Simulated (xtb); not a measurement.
# C3H6OSi (SMILES C[SiH]1C=CO1) at GFN2-xTB

We compute a geometry optimisation of C3H6OSi. 

The calculation is run with xtb 6.7.1.

1 further run of the same task is left out (set aside as unsound or not needed).

## 1. The structure to begin with

C3H6OSi: 11 atoms, total charge 0, spin state singlet. SMILES: `C[SiH]1C=CO1`. All atoms were displaced at random from a relaxed shape. The run starts from this shape.

Bond lengths: C1–Si2 1.955 Å, Si2–C3 1.891 Å, C3–C4 1.251 Å, Si2–O5 1.528 Å, C4–O5 1.330 Å, C1–H6 1.158 Å, C1–H7 1.086 Å, C1–H8 1.098 Å, Si2–H9 1.433 Å, C3–H10 1.164 Å, C4–H11 1.150 Å. Some angles: C1–Si2–C3 116.2°, C1–Si2–O5 113.1°, C3–Si2–O5 72.3°, Si2–C3–C4 84.8°, C3–C4–O5 104.2°, Si2–O5–C4 98.6°, C1–Si2–H9 113.4°, C3–Si2–H9 120.2°, O5–Si2–H9 115.3°, Si2–C1–H6 108.1°.

## 2. A structure relaxation at GFN2-xTB

input.inp

```
$opt
   hessian=lindh-d2
$end
```

coord

```
$coord
     -2.736644681899     -0.784538697900      2.013767747446  c
      0.424224617717      0.846181564085      1.016124634473  si
      2.382982437676     -0.870067702300     -1.431524231188  c
      1.727436445043      0.884429620847     -2.873555339628  c
      0.208928120339      2.307960310528     -1.463951931486  o
     -2.298965214175     -2.173997625553      3.647889516455  h
     -3.568955656229     -1.814099285118      0.444765940692  h
     -4.126689424652      0.530011486174      2.817335987421  h
      1.634707584108      2.173827550202      3.041287430450  h
      3.899355371859     -2.461519455415     -1.529034099218  h
      2.204403318898      1.325264931200     -4.946490412037  h
$end
```

Run with:

```bash
$ xtb --uhf 0 --gfn2 --opt normal -I input.inp -- coord > coord.out
```

The program printed:

```text
* xtb version 6.7.1
[...]
          :  # basis functions                  32          :
[...]
          :  # electrons                        28          :
[...]
          :  Hamiltonian                  GFN2-xTB          :
[...]
          :  net charge                          0          :
          :  unpaired electrons                  0          :
[...]
   *** convergence criteria satisfied after 13 iterations ***
[...]
   *** GEOMETRY OPTIMIZATION CONVERGED AFTER 9 ITERATIONS ***
[...]
   *** convergence criteria satisfied after 3 iterations ***
[...]
         ::                     SUMMARY                     ::
         :::::::::::::::::::::::::::::::::::::::::::::::::::::
         :: total energy             -15.240842493201 Eh    ::
         :: gradient norm              0.000792702407 Eh/a0 ::
         :: HOMO-LUMO gap              4.323776383312 eV    ::
         ::.................................................::
         :: SCC energy               -15.432179029072 Eh    ::
         :: -> isotropic ES            0.043802654047 Eh    ::
         :: -> anisotropic ES          0.001019663593 Eh    ::
         :: -> anisotropic XC          0.003824519758 Eh    ::
         :: -> dispersion             -0.006063946556 Eh    ::
         :: repulsion energy           0.191336535871 Eh    ::
         :: add. restraining           0.000000000000 Eh    ::
         :: total charge              -0.000000000000 e     ::
         :::::::::::::::::::::::::::::::::::::::::::::::::::::
[...]
        14        2.0000           -0.3770222             -10.2593 (HOMO)
        15                         -0.2181264              -5.9355 (LUMO)
[...]
     #   Z          covCN         q      C6AA      α(0)
     1   6 c        3.652    -0.202    24.843     7.158
     2  14 si       4.109     0.566    95.093    18.646
     3   6 c        2.802    -0.192    33.032     9.416
     4   6 c        3.430     0.096    21.672     7.101
     5   8 o        1.637    -0.405    20.956     6.179
     6   1 h        0.925     0.033     2.547     2.496
     7   1 h        0.925     0.055     2.260     2.351
     8   1 h        0.925     0.044     2.392     2.419
     9   1 h        0.920    -0.054     4.203     3.206
    10   1 h        0.926     0.032     2.551     2.498
    11   1 h        0.926     0.027     2.635     2.538
[...]
molecular dipole:
                 x           y           z       tot (Debye)
 q only:        0.054      -0.487       0.747
   full:       -0.081      -0.434       0.463       1.626
molecular quadrupole (traceless):
[...]
          | TOTAL ENERGY              -15.240842493201 Eh   |
          | GRADIENT NORM               0.000792702407 Eh/α |
          | HOMO-LUMO GAP               4.323776383312 eV   |
           -------------------------------------------------
[...]
```

Standard error:

```text
normal termination of xtb
```

Run time: 0.17 s. Hardware: 1 thread of Intel Xeon at 2.50GHz (Skylake/Cascade Lake), shared host.

Step by step:

| step | energy from the first frame kept (eV) |
| --- | --- |
| 0 | 0.0000 |
| 1 | -0.9535 |
| 2 | -1.1542 |
| 3 | -1.1915 |
| 4 | -1.2092 |
| 5 | -1.2133 |
| 6 | -1.2152 |
| 7 | -1.2158 |
| 8 | -1.2159 |

After the run. Bond lengths: C1–Si2 1.888 Å, Si2–C3 1.889 Å, C3–C4 1.333 Å, Si2–O5 1.714 Å, C4–O5 1.378 Å, C1–H6 1.084 Å, C1–H7 1.086 Å, C1–H8 1.086 Å, Si2–H9 1.457 Å, C3–H10 1.071 Å, C4–H11 1.077 Å. Some angles: C1–Si2–C3 120.5°, C1–Si2–O5 112.8°, C3–Si2–O5 74.7°, Si2–C3–C4 85.8°, C3–C4–O5 107.8°, Si2–O5–C4 91.7°, C1–Si2–H9 115.6°, C3–Si2–H9 116.8°, O5–Si2–H9 108.3°, Si2–C1–H6 110.5°.

## 3. What came out

At GFN2-xTB:

| quantity | value |
| --- | --- |
| total energy at the end | -15.24084 Eh |
| dipole moment | 1.63 D |
| HOMO energy | -10.26 eV |
| LUMO energy | -5.94 eV |
| HOMO–LUMO gap | 4.32 eV |
| dispersion energy | -15.92 kJ/mol |
| mean polarisability (D4 model) | 64.0 bohr³ |

**Reading.** At the final geometry: Bond lengths: C1–Si2 1.888 Å, Si2–C3 1.889 Å, C3–C4 1.333 Å, Si2–O5 1.714 Å, C4–O5 1.378 Å, C1–H6 1.084 Å, C1–H7 1.086 Å, C1–H8 1.086 Å, Si2–H9 1.457 Å, C3–H10 1.071 Å, C4–H11 1.077 Å. Some angles: C1–Si2–C3 120.5°, C1–Si2–O5 112.8°, C3–Si2–O5 74.7°, Si2–C3–C4 85.8°, C3–C4–O5 107.8°, Si2–O5–C4 91.7°, C1–Si2–H9 115.6°, C3–Si2–H9 116.8°, O5–Si2–H9 108.3°, Si2–C1–H6 110.5°. The optimisation took 9 steps and changed the energy by -1.216 eV. Mulliken charges run from -0.40 on O5 to +0.57 on Si2.
